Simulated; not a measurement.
# K3Cd: one candidate structure

Aim: relax K3Cd from this start, AlF3 type (R-3c, No. 167), and see where it ends.

Computed with an electronic-structure code (DFT PBE, scalar-relativistic, plane waves, PAW, unless a step's input says otherwise).

### 1 The structure to begin with

Symmetry: R-3c, No. 167, trigonal system. Conventional cell: a = 8.462 Å, b = 8.462 Å, c = 21.361 Å, α = 90.00°, β = 90.00°, γ = 120.00°. K (site symmetry 2) has 2 Cd at 3.08 Å as nearest neighbours. Cd (site symmetry -3) has 6 K at 3.08 Å as nearest neighbours.

Coordinates:

```cif
data_structure
_symmetry_space_group_name_H-M 'R-3c:H'
_symmetry_Int_Tables_number 167
_cell_length_a 8.4622
_cell_length_b 8.4622
_cell_length_c 21.3615
_cell_angle_alpha 90.000
_cell_angle_beta 90.000
_cell_angle_gamma 120.000
_cell_volume 1324.75
loop_
_atom_site_label
_atom_site_type_symbol
_atom_site_symmetry_multiplicity
_atom_site_Wyckoff_symbol
_atom_site_fract_x
_atom_site_fract_y
_atom_site_fract_z
_atom_site_occupancy
K1 K 18 e 0.09417 0.33333 0.08333 1
Cd1 Cd 6 b 0.33333 0.66667 0.16667 1
```

### 2 Quick check of gap, pressure and forces

Contents of input.yaml:

```yaml
crystal:
  lattice:
    - [4.2311222634, 2.4428395776, 7.1204872427]
    - [-4.2311222634, 2.4428395776, 7.1204872427]
    - [0.0, -4.8856791555, 7.1204872427]
  atoms:
    - { symbol: K, position: [0.1775, 0.3225, 0.75] }
    - { symbol: K, position: [0.75, 0.1775, 0.3225] }
    - { symbol: K, position: [0.3225, 0.75, 0.1775] }
    - { symbol: K, position: [0.8225, 0.6775, 0.25] }
    - { symbol: K, position: [0.25, 0.8225, 0.6775] }
    - { symbol: K, position: [0.6775, 0.25, 0.8225] }
    - { symbol: Cd, position: [0.5, 0.5, 0.5] }
    - { symbol: Cd, position: [0.0, 0.0, 0.0] }
basis:
  ecutwfc: 420
kpoints:
  mp_grid: { grid: [3, 3, 3] }
hamiltonian:
  xc: pbe
scf:
  occupations: { method: gaussian, width: 0.1 }
  lower_state_search: "off"
output:
  forces: true
  stress: true
  eigenvalues: true
```

The run is started by

```
> dft run input.yaml --threads 1 --pin off --max-ram 2560MiB --backend cpu --events-out ev --progress --plain --runs-dir out
```

Standard output, cut to the lines that bear on the results:

```text
Warning: RAYON_NUM_THREADS=1 ignored (pool sized by the plan → 1); use --threads N
[...]
Pseudopotentials: kind: paw
Pseudopotential: K, paw, valence charge 9, recommended cutoff 420 eV (normal), K.paw
Pseudopotential: Cd, paw, valence charge 20, recommended cutoff 420 eV (normal), Cd.paw
Functional definition: PBE
[...]
Crystal: 8 atoms, lattice volume = 441.582 Å³
Basis set: ecut = 420 eV, 8645 PW (Γ), exchange–correlation on 120×120×120 points (8 copies of the dense FFT grid, shifted against one another)
Bands: 57, of which v1, the nominal top of the filled ones, is band 47 counted from 1 (46 counted from 0)
Symmetry: 12 space group operations
Space group: R-3c (ITA 167), of the structure as read, at distance tolerance 7.6e-5 Å
[...]
Entropy (-TS):   -0.027594 eV (-3.449 meV/atom)
Fermi energy:    3.082431 eV
[...]
--- Forces (eV/Å), atoms counted from 1 ---
  atom   1  K     -0.36514684     0.00000000     0.00000000
  atom   2  K      0.18257342    -0.31622644    -0.00000000
  atom   3  K      0.18257342     0.31622644     0.00000000
  atom   4  K      0.36514684     0.00000000     0.00000000
  atom   5  K     -0.18257342     0.31622644     0.00000000
  atom   6  K     -0.18257342    -0.31622644    -0.00000000
  atom   7  Cd    -0.00000000     0.00000000     0.00000000
  atom   8  Cd     0.00000000     0.00000000     0.00000000
[...]
--- Stress (GPa, compression-positive) ---
        2.995292       0.000000      -0.000000
        0.000000       2.995292      -0.000000
        0.000000      -0.000000       3.104093
  P = ⅓ Tr σ = 3.0316 GPa (30.316 kbar)
--- Band table (eV; the first three rows and the last of 6) ---
[...]
```

It took 9.5 s on 1 thread of Arm Neoverse V1, shared host; peak memory 0.57 GiB.

Read-out: pressure 3.0 GPa, largest force 0.37 eV/Å, gap on this mesh none (metal). The gap decides the next run's mesh: 6×6×6 points.

[end of part 1 of 3]
